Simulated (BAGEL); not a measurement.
# CH4AlBO (SMILES [BH]1O[CH2][AlH]1) at HF/cc-pVDZ (density fitting with qzvpp-jkfit)

What is the energy change on altering one bond length of CH4AlBO at HF/cc-pVDZ (density fitting with qzvpp-jkfit)? 

The calculation is run with BAGEL 1.2.2.

## (1) The molecule

CH4AlBO: 8 atoms, total charge 0, spin state singlet. SMILES: `[BH]1O[CH2][AlH]1`. The shape is that of a PBE0-D4/def2-TZVP optimisation.

Bond lengths: B1–O2 1.354 Å, O2–C3 1.471 Å, B1–Al4 2.126 Å, C3–Al4 2.001 Å, B1–H5 1.197 Å, C3–H6 1.093 Å, C3–H7 1.093 Å, Al4–H8 1.595 Å. Some angles: B1–O2–C3 113.3°, O2–B1–Al4 87.5°, O2–C3–Al4 89.4°, B1–Al4–C3 69.7°, O2–B1–H5 119.0°, Al4–B1–H5 153.4°, O2–C3–H6 107.9°, O2–C3–H7 107.9°, Al4–C3–H6 120.6°, Al4–C3–H7 120.6°.

## (2) The energy at HF/cc-pVDZ (density fitting with qzvpp-jkfit)

File input.json:

```json
{ "bagel" : [

{
  "title" : "molecule",
  "basis" : "cc-pvdz.json",
  "df_basis" : "qzvpp-jkfit",
  "angstrom" : true,
  "geometry" : [
    { "atom" : "B", "xyz" : [      -1.072300,       0.609400,      -0.752500 ] },
    { "atom" : "O", "xyz" : [       0.094100,       1.140200,      -0.316600 ] },
    { "atom" : "C", "xyz" : [       0.936000,       0.178500,       0.411100 ] },
    { "atom" : "Al", "xyz" : [      -0.459100,      -1.226800,       0.125200 ] },
    { "atom" : "H", "xyz" : [      -1.836000,       1.303800,      -1.358300 ] },
    { "atom" : "H", "xyz" : [       1.122100,       0.583000,       1.409800 ] },
    { "atom" : "H", "xyz" : [       1.899300,       0.118800,      -0.102800 ] },
    { "atom" : "H", "xyz" : [      -0.592000,      -2.764000,       0.528500 ] }
  ]
},

{
  "title" : "hf"
},

{
  "title" : "print",
  "file" : "orbitals.molden",
  "orbitals" : true
}

]}
```

The basis set cc-pVDZ is read from a file made from the Basis Set Exchange's data (not shown).

The run is started by

```
$ BAGEL_NUM_THREADS=1 BAGEL input.json > input.out
```

Output:

```text
* using 1 threads per process

  ===============================================================
  ===============================================================

  *** Geometry ***

  { "atom" : "B", "xyz" : [     -2.026353,      1.151599,     -1.422019 ] },
  { "atom" : "O", "xyz" : [      0.177823,      2.154666,     -0.598287 ] },
  { "atom" : "C", "xyz" : [      1.768784,      0.337316,      0.776866 ] },
  { "atom" : "Al", "xyz" : [     -0.867573,     -2.318316,      0.236594 ] },
  { "atom" : "H", "xyz" : [     -3.469537,      2.463825,     -2.566815 ] },
  { "atom" : "H", "xyz" : [      2.120462,      1.101710,      2.664136 ] },
  { "atom" : "H", "xyz" : [      3.589157,      0.224499,     -0.194264 ] },
  { "atom" : "H", "xyz" : [     -1.118718,     -5.223203,      0.998720 ] },

  Number of auxiliary basis functions:      427

  Since a DF basis is specified, we compute 2- and 3-index integrals:
    o Being stored without compression. Storage requirement is 0.022 GB

  Number of basis functions:       80
  Number of electrons      :       36

    * METHOD: MOLECULE                             0.18

  *** RHF ***

  === Nuclear Repulsion ===
   130.5147300212

      * DIIS with orbital gradients will be used.

  === RHF iteration (cc-pvdz.json) ===
      0       -381.43669453          0.01646466           0.04
      1       -381.54663918          0.01339299           0.04
      2       -381.62773790          0.00172631           0.04
      3       -381.63040739          0.00055294           0.04
      4       -381.63061177          0.00014603           0.04
      5       -381.63062940          0.00003985           0.04
      6       -381.63063109          0.00001603           0.04
      7       -381.63063137          0.00000269           0.04
      8       -381.63063138          0.00000083           0.04
      9       -381.63063138          0.00000036           0.04
     10       -381.63063138          0.00000011           0.04
     11       -381.63063138          0.00000003           0.04
     12       -381.63063138          0.00000001           0.04
    * SCF iteration converged.

    * Permanent dipole moment:
           (   -0.136478,     0.655665,    -0.270992) a.u.

    * METHOD: HF                                   0.71

    * METHOD: PRINT                                0.02

  ===============================================================
```

Wall time 1.1 s (1 thread of Arm Neoverse V1, shared host); peak memory 0.1 GiB.

## (3) The distorted shape

File calc.json:

```json
{ "bagel" : [

{
  "title" : "molecule",
  "basis" : "cc-pvdz.json",
  "df_basis" : "qzvpp-jkfit",
  "angstrom" : "true",
  "geometry" : [
    { "atom" : "B", "xyz" : [   -0.912820,    2.454042,   -1.236461 ] },
    { "atom" : "O", "xyz" : [    0.253580,    2.984842,   -0.800561 ] },
    { "atom" : "C", "xyz" : [    1.095480,    2.023142,   -0.072861 ] },
    { "atom" : "Al", "xyz" : [   -0.299620,    0.617842,   -0.358761 ] },
    { "atom" : "H", "xyz" : [   -1.676520,    3.148442,   -1.842261 ] },
    { "atom" : "H", "xyz" : [    1.281580,    2.427642,    0.925839 ] },
    { "atom" : "H", "xyz" : [    2.058780,    1.963442,   -0.586761 ] },
    { "atom" : "H", "xyz" : [   -0.592000,   -2.764000,    0.528500 ] }
  ]
},
{
  "title" : "hf"
},
{
  "title" : "print",
  "file" : "orbitals.molden",
  "orbitals" : "true"
}

]}
```

The basis set cc-pVDZ is read from a file made from the Basis Set Exchange's data (not shown).

The run is started by

```
$ BAGEL_NUM_THREADS=1 BAGEL calc.json > calc.out
```

Output:

```text
* using 1 threads per process

  ===============================================================
  ===============================================================

  *** Geometry ***

  { "atom" : "B", "xyz" : [     -1.724980,      4.637467,     -2.336573 ] },
  { "atom" : "O", "xyz" : [      0.479197,      5.640534,     -1.512841 ] },
  { "atom" : "C", "xyz" : [      2.070157,      3.823184,     -0.137687 ] },
  { "atom" : "Al", "xyz" : [     -0.566200,      1.167552,     -0.677960 ] },
  { "atom" : "H", "xyz" : [     -3.168164,      5.949693,     -3.481369 ] },
  { "atom" : "H", "xyz" : [      2.421835,      4.587579,      1.749582 ] },
  { "atom" : "H", "xyz" : [      3.890530,      3.710368,     -1.108818 ] },
  { "atom" : "H", "xyz" : [     -1.118718,     -5.223203,      0.998720 ] },

  Number of auxiliary basis functions:      427

  Since a DF basis is specified, we compute 2- and 3-index integrals:
    o Being stored without compression. Storage requirement is 0.022 GB

  Number of basis functions:       80
  Number of electrons      :       36

    * METHOD: MOLECULE                             0.18

  *** RHF ***

  === Nuclear Repulsion ===
   127.1297989820

      * DIIS with orbital gradients will be used.

  === RHF iteration (cc-pvdz.json) ===
      0       -381.26354570          0.01550892           0.04
      1       -381.37573668          0.01330980           0.04
      2       -381.45744408          0.00180486           0.04
      3       -381.46117635          0.00056021           0.04
      4       -381.46158921          0.00024455           0.04
      5       -381.46166229          0.00007557           0.04
      6       -381.46167439          0.00003032           0.04
      7       -381.46167578          0.00000855           0.04
      8       -381.46167591          0.00000354           0.04
      9       -381.46167593          0.00000145           0.04
     10       -381.46167594          0.00000062           0.04
     11       -381.46167594          0.00000023           0.04
     12       -381.46167594          0.00000009           0.04
     13       -381.46167594          0.00000003           0.04
     14       -381.46167594          0.00000002           0.04
     15       -381.46167594          0.00000000           0.04
    * SCF iteration converged.

    * Permanent dipole moment:
           (   -0.351885,    -1.599538,     0.309861) a.u.

    * METHOD: HF                                   0.83

    * METHOD: PRINT                                0.02

  ===============================================================
```

It took 1.1 s on 1 thread of Arm Neoverse V1, shared host; peak memory 0.1 GiB.

## (4) Summary of results

At HF/cc-pVDZ (density fitting with qzvpp-jkfit):

| quantity | value |
| --- | --- |
| first shape: total energy | -381.63063 Eh |
| first shape: dipole moment | 1.84 D |
| first shape: HOMO energy | -9.28 eV |
| first shape: LUMO energy | 0.79 eV |
| first shape: HOMO–LUMO gap | 10.07 eV |
| distorted shape: total energy | -381.46168 Eh |
| distorted shape: dipole moment | 4.24 D |
| distorted shape: HOMO energy | -7.24 eV |
| distorted shape: LUMO energy | -0.72 eV |
| distorted shape: HOMO–LUMO gap | 6.52 eV |
| energy change with the Al4–H8 bond stretched from 1.595 to 3.509 Å | 4.598 eV |

What this shows: One bond (distorted shape) is far stretched, which a spin-restricted single reference describes badly; a broken-symmetry solution may lie lower. With the Al4–H8 bond stretched from 1.595 to 3.509 Å the energy rises by 4.60 eV (444 kJ/mol). The first shape isn't relaxed at this level, so the change isn't measured from a minimum. A restricted reference can't describe the breaking bond well at this length.
